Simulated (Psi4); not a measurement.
# SiH2Br− (SMILES [SiH2-]Br) at PBE0/cc-pVDZ (sweep point 1)

Aim: the vertical electron affinity of SiH2Br− at PBE0/cc-pVDZ (sweep point 1), from 2 runs. 

Program for the calculation: Psi4 1.11.

### 1 The system as given

The species is SiH2Br− (4 atoms), meant as a singlet with charge -1. SMILES: `[SiH2-]Br`. The shape is that of a GFN2-xTB optimisation.

Bond lengths: Si1–Br2 2.425 Å, Si1–H3 1.496 Å, Si1–H4 1.496 Å. Angles: Br2–Si1–H3 94.3°, Br2–Si1–H4 94.3°, H3–Si1–H4 98.4°.

### 2 A single-point energy at PBE0/cc-pVDZ (sweep point 1)

calc.dat

```
memory 1600 MB

molecule molecule1 {
  -1 1
  Si    -0.191960    -0.343010    -0.619410
  Br     1.687710    -0.271360     0.911070
  H     -1.209900    -0.529990     0.461390
  H     -0.285850     1.144360    -0.753060
  symmetry c1
}

set globals {
  basis                cc-pVDZ
  puream               true
  scf_type             pk
  dft_radial_points    99
  dft_spherical_points 590
}

e, wfn = energy('pbe0', return_wfn=True)
print_variables()
```

Run with:

```bash
psi4 -i calc.dat -o calc.out -n 1
```

calc.out:

```text
Psi4 1.11 release

   => Loading Basis Set <=

    Name: CC-PVDZ
    Role: ORBITAL
    Keyword: BASIS

         ---------------------------------------------------------
                                   SCF
                              RKS Reference
                        1 Threads,   1525 MiB Core
         ---------------------------------------------------------

  ==> Geometry <==

    Molecular point group: c1
    Full point group: C1

    Geometry (in Angstrom), charge = -1, multiplicity = 1:

       Center              X                  Y                   Z               Mass
    ------------   -----------------  -----------------  -----------------  -----------------
         SI          -1.351746081773    -0.063951942135    -1.117771342795    27.976926534650
         BR           0.527923918227     0.007698057865     0.412708657205    78.918337600000
         H           -2.369686081773    -0.250931942135    -0.036971342795     1.007825032230
         H           -1.445636081773     1.423418057865    -1.251421342795     1.007825032230

  Running in c1 symmetry.

  Rotational constants: A =      3.87796  B =      0.12918  C =      0.12837 [cm^-1]
  Rotational constants: A = 116258.28247  B =   3872.78057  C =   3848.44077 [MHz]
  Nuclear repulsion =  129.644243422419237

  Charge       = -1
  Multiplicity = 1
  Electrons    = 52
  Nalpha       = 26
  Nbeta        = 26

  ==> Algorithm <==

  SCF Algorithm Type is PK.
  DIIS enabled.
  MOM disabled.
  Fractional occupation disabled.
  Guess Type is SAD.
  Energy threshold   = 1.00e-06
  Density threshold  = 1.00e-06
  Integral threshold = 1.00e-12

  ==> Primary Basis <==

  Basis Set: CC-PVDZ
    Blend: CC-PVDZ
    Number of shells: 25
    Number of basis functions: 55
    Number of Cartesian functions: 58
    Spherical Harmonics?: true
    Max angular momentum: 2

  ==> DFT Potential <==

   => LibXC <=

    Version 7.1.2

   => Composite Functional: PBE0 <=

    PBE0 Hyb-GGA Exchange-Correlation Functional

    Deriv               =              1
    GGA                 =           TRUE
    Meta                =          FALSE

    Exchange Hybrid     =           TRUE
    MP2 Hybrid          =          FALSE

   => Exchange Functionals <=

    0.7500   Perdew, Burke & Ernzerhof

   => Exact (HF) Exchange <=

    0.2500               HF

   => Correlation Functionals <=

    1.0000   Perdew, Burke & Ernzerhof

   => LibXC Density Thresholds  <==

    XC_HYB_GGA_XC_PBEH:  1.00E-15

   => Molecular Quadrature <=

    Radial Scheme          =       TREUTLER
    Pruning Scheme         =           NONE
    Nuclear Scheme         =       TREUTLER

    Blocking Scheme        =         OCTREE
    BS radius alpha        =              1
    Pruning alpha          =              1
    Radial Points          =             99
    Spherical Points       =            590
    Total Points           =         219871
    Total Blocks           =           1657
    Max Points             =            256
    Max Functions          =             55
    Weights Tolerance      =       1.00E-15

  ==> Integral Setup <==

  Using in-core PK algorithm.
   Calculation information:
      Number of atoms:                   4
      Number of AO shells:              25
      Number of primitives:            150
      Number of atomic orbitals:        58
      Number of basis functions:        55

      Integral cutoff                 1.00e-12
      Number of threads:                 1

  Performing in-core PK
  Using 2373140 doubles for integral storage.
  We computed 52848 shell quartets total.
  Whereas there are 52975 unique shell quartets.

  ==> DiskJK: Disk-Based J/K Matrices <==

    J tasked:                  Yes
    K tasked:                  Yes
    wK tasked:                  No
    Memory [MiB]:              818
    Schwarz Cutoff:          1E-12

  Cached 100.0% of DFT collocation blocks in 0.318 [GiB].

  Minimum eigenvalue in the overlap matrix is 1.1185343593E-02.
  Reciprocal condition number of the overlap matrix is 3.1105252049E-03.
    Using symmetric orthogonalization.

  ==> Pre-Iterations <==

  SCF Guess: Superposition of Atomic Densities via on-the-fly atomic UHF (no occupation information).

   -------------------------
    Irrep   Nso     Nmo
   -------------------------
     A         55      55
   -------------------------
    Total      55      55
   -------------------------

  ==> Iterations <==

                        Total Energy        Delta E     RMS |[F,P]|

   @RKS iter SAD: -2862.61468009752571   -2.86261e+03   0.00000e+00
   @RKS iter   1: -2864.25220287743150   -1.63752e+00   1.17691e-02 ADIIS/DIIS
   @RKS iter   2: -2864.35030683031937   -9.81040e-02   8.33042e-03 ADIIS/DIIS
   @RKS iter   3: -2864.44490358608073   -9.45968e-02   9.54248e-04 ADIIS/DIIS
   @RKS iter   4: -2864.44721300335004   -2.30942e-03   1.44912e-04 ADIIS/DIIS
   @RKS iter   5: -2864.44725810330510   -4.51000e-05   5.04552e-05 DIIS
   @RKS iter   6: -2864.44726343169486   -5.32839e-06   8.56365e-06 DIIS
   @RKS iter   7: -2864.44726361203175   -1.80337e-07   1.32057e-06 DIIS
   @RKS iter   8: -2864.44726361590074   -3.86899e-09   3.12226e-07 DIIS
  Energy and wave function converged.

  ==> Post-Iterations <==

   Electrons on quadrature grid:
      Ntotal   =   51.9999999667 ; deviation = -3.332e-08

    Orbital Energies [Eh]
    ---------------------

    Doubly Occupied:

       1A   -483.054137     2A    -66.042170     3A    -62.457137
       4A    -56.230488     5A    -56.228979     6A    -56.228853
       7A     -8.560627     8A     -6.367923     9A     -6.361818
      10A     -6.361346    11A     -5.110048    12A     -3.446511
      13A     -3.442629    14A     -3.439698    15A     -2.449974
      16A     -2.448298    17A     -2.447918    18A     -2.442991
      19A     -2.442984    20A     -0.556809    21A     -0.308041
      22A     -0.146121    23A     -0.136002    24A     -0.098750
      25A     -0.082796    26A     -0.000291

    Virtual:

      27A      0.186593    28A      0.252244    29A      0.283290
      30A      0.470993    31A      0.480116    32A      0.516219
      33A      0.529742    34A      0.537412    35A      0.553314
      36A      0.598596    37A      0.658494    38A      0.663940
      39A      0.750088    40A      0.751821    41A      0.756578
      42A      0.789768    43A      0.795519    44A      0.841595
      45A      0.896620    46A      0.905346    47A      0.977100
      48A      1.119034    49A      1.246307    50A      1.521535
      51A      1.636961    52A      1.748518    53A      1.820257
      54A      2.145751    55A      2.164722

    Final Occupation by Irrep:
              A
    DOCC [    26 ]
    NA   [    26 ]
    NB   [    26 ]

  @RKS Final Energy: -2864.44726361590074

   => Energetics <=

    Nuclear Repulsion Energy =            129.6442434224192368
    One-Electron Energy =               -4254.8569016792043840
    Two-Electron Energy =                1345.8179014042759718
    DFT Exchange-Correlation Energy =     -85.0525067633915768
    Empirical Dispersion Energy =           0.0000000000000000
    VV10 Nonlocal Energy =                  0.0000000000000000
    Total Energy =                      -2864.4472636159007379

Computation Completed

Properties will be evaluated at   0.000000,   0.000000,   0.000000 [a0]

Properties computed using the SCF density matrix

 Multipole Moments:

 ------------------------------------------------------------------------------------
     Multipole            Electronic (a.u.)      Nuclear  (a.u.)        Total (a.u.)
 ------------------------------------------------------------------------------------

 L = 1.  Multiply by 2.5417464519 to convert [e a0] to [Debye]
 Dipole X            :          9.1584181           -8.0548257            1.1035924
 Dipole Y            :         -0.9050269            1.0329072            0.1278803
 Dipole Z            :          5.7266067           -4.7099316            1.0166751
 Magnitude           :                                                    1.5059541

 ------------------------------------------------------------------------------------

	total time  =         26 seconds =       0.43 minutes

  Variable Map:
  ----------------------------------------------------------------------------
  "CURRENT ENERGY"              =>   -2864.447263615901
  "CURRENT REFERENCE ENERGY"    =>   -2864.447263615901
  "DD SOLVATION ENERGY"         =>       0.000000000000
  "DFT FUNCTIONAL TOTAL ENERGY" =>   -2864.447263615901
  "DFT TOTAL ENERGY"            =>   -2864.447263615901
  "DFT VV10 ENERGY"             =>       0.000000000000
  "DFT XC ENERGY"               =>     -85.052506763392
  "GRID ELECTRONS ALPHA"        =>      25.999999983342
  "GRID ELECTRONS BETA"         =>      25.999999983342
  "GRID ELECTRONS TOTAL"        =>      51.999999966684
  "NUCLEAR REPULSION ENERGY"    =>     129.644243422419
  "ONE-ELECTRON ENERGY"         =>   -4254.856901679204
  "PCM POLARIZATION ENERGY"     =>       0.000000000000
  "PE ENERGY"                   =>       0.000000000000
  "SCF ITERATION ENERGY"        =>   -2864.447263615901
  "SCF ITERATIONS"              =>       8.000000000000
  "SCF TOTAL ENERGY"            =>   -2864.447263615901
  "TWO-ELECTRON ENERGY"         =>    1345.817901404276
  "XC GRID RADIAL POINTS"       =>      99.000000000000
  "XC GRID SPHERICAL POINTS"    =>     590.000000000000
  "XC GRID TOTAL POINTS"        =>  219871.000000000000

  Array Variable Map:
  ----------------------------------------------------------------------------
  "CURRENT DIPOLE"              =>       1.103592411739 ... 1.016675105646 1 by 3
  "SCF DIPOLE"                  =>       1.103592411739 ... 1.016675105646 1 by 3
  "SCF TOTAL ENERGIES"          =>   -2862.614680097526 ... -2864.447263615901 1 by 9

    Psi4 run time: 0:00:26.95
```

It took 31 s on 1 thread of AMD EPYC 7R43 (Zen 3), shared host; peak memory 0.77 GiB.

### 3 Doublet [SiH2Br]2−

calc.in

```
memory 1600 MB

molecule mol {
  -2 2
  Si    -0.191960    -0.343010    -0.619410
  Br     1.687710    -0.271360     0.911070
  H     -1.209900    -0.529990     0.461390
  H     -0.285850     1.144360    -0.753060
  units angstrom
  symmetry c1
}

set basis cc-pVDZ
set reference uks
set puream true
set scf_type pk
set dft_radial_points 99
set dft_spherical_points 590
set maxiter 150

result, w = energy('pbe0', return_wfn=True)
```

Run with:

```bash
psi4 -i calc.in -o calc.out -n 1
```

calc.out:

```text
Psi4 1.11 release

   => Loading Basis Set <=

    Name: CC-PVDZ
    Role: ORBITAL
    Keyword: BASIS

         ---------------------------------------------------------
                                   SCF
                              UKS Reference
                        1 Threads,   1525 MiB Core
         ---------------------------------------------------------

  ==> Geometry <==

    Molecular point group: c1
    Full point group: C1

    Geometry (in Angstrom), charge = -2, multiplicity = 2:

       Center              X                  Y                   Z               Mass
    ------------   -----------------  -----------------  -----------------  -----------------
         SI          -1.351746081773    -0.063951942135    -1.117771342795    27.976926534650
         BR           0.527923918227     0.007698057865     0.412708657205    78.918337600000
         H           -2.369686081773    -0.250931942135    -0.036971342795     1.007825032230
         H           -1.445636081773     1.423418057865    -1.251421342795     1.007825032230

  Running in c1 symmetry.

  Rotational constants: A =      3.87796  B =      0.12918  C =      0.12837 [cm^-1]
  Rotational constants: A = 116258.28247  B =   3872.78057  C =   3848.44077 [MHz]
  Nuclear repulsion =  129.644243422419237

  Charge       = -2
  Multiplicity = 2
  Electrons    = 53
  Nalpha       = 27
  Nbeta        = 26

  ==> Algorithm <==

  SCF Algorithm Type is PK.
  DIIS enabled.
  MOM disabled.
  Fractional occupation disabled.
  Guess Type is SAD.
  Energy threshold   = 1.00e-06
  Density threshold  = 1.00e-06
  Integral threshold = 1.00e-12

  ==> Primary Basis <==

  Basis Set: CC-PVDZ
    Blend: CC-PVDZ
    Number of shells: 25
    Number of basis functions: 55
    Number of Cartesian functions: 58
    Spherical Harmonics?: true
    Max angular momentum: 2

  ==> DFT Potential <==

   => LibXC <=

    Version 7.1.2

   => Composite Functional: PBE0 <=

    PBE0 Hyb-GGA Exchange-Correlation Functional

    Deriv               =              1
    GGA                 =           TRUE
    Meta                =          FALSE

    Exchange Hybrid     =           TRUE
    MP2 Hybrid          =          FALSE

   => Exchange Functionals <=

    0.7500   Perdew, Burke & Ernzerhof

   => Exact (HF) Exchange <=

    0.2500               HF

   => Correlation Functionals <=

    1.0000   Perdew, Burke & Ernzerhof

   => LibXC Density Thresholds  <==

    XC_HYB_GGA_XC_PBEH:  1.00E-15

   => Molecular Quadrature <=

    Radial Scheme          =       TREUTLER
    Pruning Scheme         =           NONE
    Nuclear Scheme         =       TREUTLER

    Blocking Scheme        =         OCTREE
    BS radius alpha        =              1
    Pruning alpha          =              1
    Radial Points          =             99
    Spherical Points       =            590
    Total Points           =         219871
    Total Blocks           =           1657
    Max Points             =            256
    Max Functions          =             55
    Weights Tolerance      =       1.00E-15

  ==> Integral Setup <==

  Using in-core PK algorithm.
   Calculation information:
      Number of atoms:                   4
      Number of AO shells:              25
      Number of primitives:            150
      Number of atomic orbitals:        58
      Number of basis functions:        55

      Integral cutoff                 1.00e-12
      Number of threads:                 1

  Performing in-core PK
  Using 2373140 doubles for integral storage.
  We computed 52848 shell quartets total.
  Whereas there are 52975 unique shell quartets.

  ==> DiskJK: Disk-Based J/K Matrices <==

    J tasked:                  Yes
    K tasked:                  Yes
    wK tasked:                  No
    Memory [MiB]:              818
    Schwarz Cutoff:          1E-12

  Cached 100.0% of DFT collocation blocks in 0.318 [GiB].

  Minimum eigenvalue in the overlap matrix is 1.1185343593E-02.
  Reciprocal condition number of the overlap matrix is 3.1105252049E-03.
    Using symmetric orthogonalization.

  ==> Pre-Iterations <==

  SCF Guess: Superposition of Atomic Densities via on-the-fly atomic UHF (no occupation information).

   -------------------------
    Irrep   Nso     Nmo
   -------------------------
     A         55      55
   -------------------------
    Total      55      55
   -------------------------

  ==> Iterations <==

                        Total Energy        Delta E     RMS |[F,P]|

   @UKS iter SAD: -2862.61468009752571   -2.86261e+03   0.00000e+00
   @UKS iter   1: -2863.85079919647160   -1.23612e+00   1.38676e-02 DIIS/ADIIS
   @UKS iter   2: -2863.99494977217410   -1.44151e-01   1.09854e-02 DIIS/ADIIS
   @UKS iter   3: -2864.19002801996749   -1.95078e-01   9.13886e-04 DIIS/ADIIS
   @UKS iter   4: -2864.19189609773048   -1.86808e-03   1.82900e-04 DIIS/ADIIS
   @UKS iter   5: -2864.19198026481672   -8.41671e-05   3.58071e-05 DIIS
   @UKS iter   6: -2864.19198376051054   -3.49569e-06   1.55163e-05 DIIS
   @UKS iter   7: -2864.19198452118326   -7.60673e-07   3.05340e-06 DIIS
   @UKS iter   8: -2864.19198457985703   -5.86738e-08   1.01174e-06 DIIS
   @UKS iter   9: -2864.19198458621395   -6.35691e-09   4.23893e-07 DIIS
  Energy and wave function converged.

  ==> Post-Iterations <==

   Electrons on quadrature grid:
      Nalpha   =   26.9999999949 ; deviation = -5.143e-09
      Nbeta    =   25.9999999877 ; deviation = -1.228e-08
      Ntotal   =   52.9999999826 ; deviation = -1.743e-08

   @Spin Contamination Metric:   3.008016387E-03
   @S^2 Expected:                7.500000000E-01
   @S^2 Observed:                7.530080164E-01
   @S   Expected:                5.000000000E-01
   @S   Observed:                5.000000000E-01

    Orbital Energies [Eh]
    ---------------------

    Alpha Occupied:

       1A   -482.834540     2A    -65.799939     3A    -62.237450
       4A    -56.010409     5A    -56.009503     6A    -56.009373
       7A     -8.341092     8A     -6.146431     9A     -6.143136
      10A     -6.142635    11A     -4.866835    12A     -3.203012
      13A     -3.200222    14A     -3.197676    15A     -2.228797
      16A     -2.227860    17A     -2.227458    18A     -2.224985
      19A     -2.224972    20A     -0.345380    21A     -0.088734
      22A      0.067358    23A      0.072819    24A      0.105541
      25A      0.123690    26A      0.213591    27A      0.326651

    Alpha Virtual:

      28A      0.448815    29A      0.474583    30A      0.670308
      31A      0.676478    32A      0.717808    33A      0.740343
      34A      0.756446    35A      0.773360    36A      0.805241
      37A      0.865366    38A      0.865677    39A      0.942012
      40A      0.944193    41A      0.957444    42A      0.995670
      43A      1.001435    44A      1.041532    45A      1.106847
      46A      1.116318    47A      1.190198    48A      1.335745
      49A      1.455388    50A      1.738159    51A      1.855696
      52A      1.964931    53A      2.036306    54A      2.362275
      55A      2.380475

    Beta Occupied:

       1A   -482.833983     2A    -65.798159     3A    -62.236965
       4A    -56.009486     5A    -56.009203     6A    -56.009056
       7A     -8.339975     8A     -6.144905     9A     -6.142391
      10A     -6.141867    11A     -4.864480    12A     -3.198778
      13A     -3.196810    14A     -3.196321    15A     -2.227543
      16A     -2.226817    17A     -2.226400    18A     -2.224274
      19A     -2.224257    20A     -0.337604    21A     -0.073064
      22A      0.072576    23A      0.087275    24A      0.110814
      25A      0.126561    26A      0.226862

    Beta Virtual:

      27A      0.421490    28A      0.456999    29A      0.484710
      30A      0.682032    31A      0.691469    32A      0.730031
      33A      0.753387    34A      0.777820    35A      0.791886
      36A      0.818250    37A      0.869785    38A      0.884832
      39A      0.948492    40A      0.950721    41A      0.969150
      42A      0.998141    43A      1.004227    44A      1.050742
      45A      1.116642    46A      1.125866    47A      1.200144
      48A      1.342086    49A      1.469563    50A      1.737320
      51A      1.860895    52A      1.971110    53A      2.036749
      54A      2.363892    55A      2.383738

    Final Occupation by Irrep:
              A
    DOCC [    26 ]
    SOCC [     1 ]
    NA   [    27 ]
    NB   [    26 ]

  @UKS Final Energy: -2864.19198458621395

   => Energetics <=

    Nuclear Repulsion Energy =            129.6442434224192368
    One-Electron Energy =               -4266.1616658482689672
    Two-Electron Energy =                1357.5691043061601704
    DFT Exchange-Correlation Energy =     -85.2436664665241466
    Empirical Dispersion Energy =           0.0000000000000000
    VV10 Nonlocal Energy =                  0.0000000000000000
    Total Energy =                      -2864.1919845862139482

  UHF NO Occupations:
  HONO-2 :   25  A 1.9998275
  HONO-1 :   26  A 1.9988788
  HONO-0 :   27  A 1.0000000
  LUNO+0 :   28  A 0.0011212
  LUNO+1 :   29  A 0.0001725
  LUNO+2 :   30  A 0.0001262
  LUNO+3 :   31  A 0.0000538

Computation Completed

Properties will be evaluated at   0.000000,   0.000000,   0.000000 [a0]

Properties computed using the SCF density matrix

 Multipole Moments:

 ------------------------------------------------------------------------------------
     Multipole            Electronic (a.u.)      Nuclear  (a.u.)        Total (a.u.)
 ------------------------------------------------------------------------------------

 L = 1.  Multiply by 2.5417464519 to convert [e a0] to [Debye]
 Dipole X            :         11.2045477           -8.0548257            3.1497221
 Dipole Y            :         -0.8759570            1.0329072            0.1569502
 Dipole Z            :          7.3250982           -4.7099316            2.6151666
 Magnitude           :                                                    4.0968865

 ------------------------------------------------------------------------------------

	total time  =         40 seconds =       0.67 minutes

    Psi4 run time: 0:00:40.54
```

Run time: 44 s. Hardware: 1 thread of AMD EPYC 7R43 (Zen 3), shared host; peak memory 0.77 GiB.

### 4 Summary of results

At PBE0/cc-pVDZ (sweep point 1):

| quantity | value |
| --- | --- |
| singlet SiH2Br−: total energy | -2864.44726 Eh |
| singlet SiH2Br−: HOMO energy | -0.01 eV |
| singlet SiH2Br−: LUMO energy | 5.08 eV |
| singlet SiH2Br−: HOMO–LUMO gap (to an unbound level, set by the basis) | 5.09 eV |
| doublet [SiH2Br]2−: total energy | -2864.19198 Eh |
| doublet [SiH2Br]2−: HOMO energy (highest over α and β) | 8.89 eV |
| doublet [SiH2Br]2−: LUMO energy (lowest over α and β) | 11.47 eV |
| doublet [SiH2Br]2−: ⟨S²⟩ | 0.753 |
| vertical electron affinity (to the doublet dianion) | -6.946 eV |

The dianion lies 6.95 eV (160 kcal/mol) above the anion: the electron isn't bound at this level, and such a value depends on the basis. Without diffuse functions anions come out too high. The HOMO (doublet [SiH2Br]2−) lies at positive energy, 8.89 eV; only total energies tell whether the electron is bound.
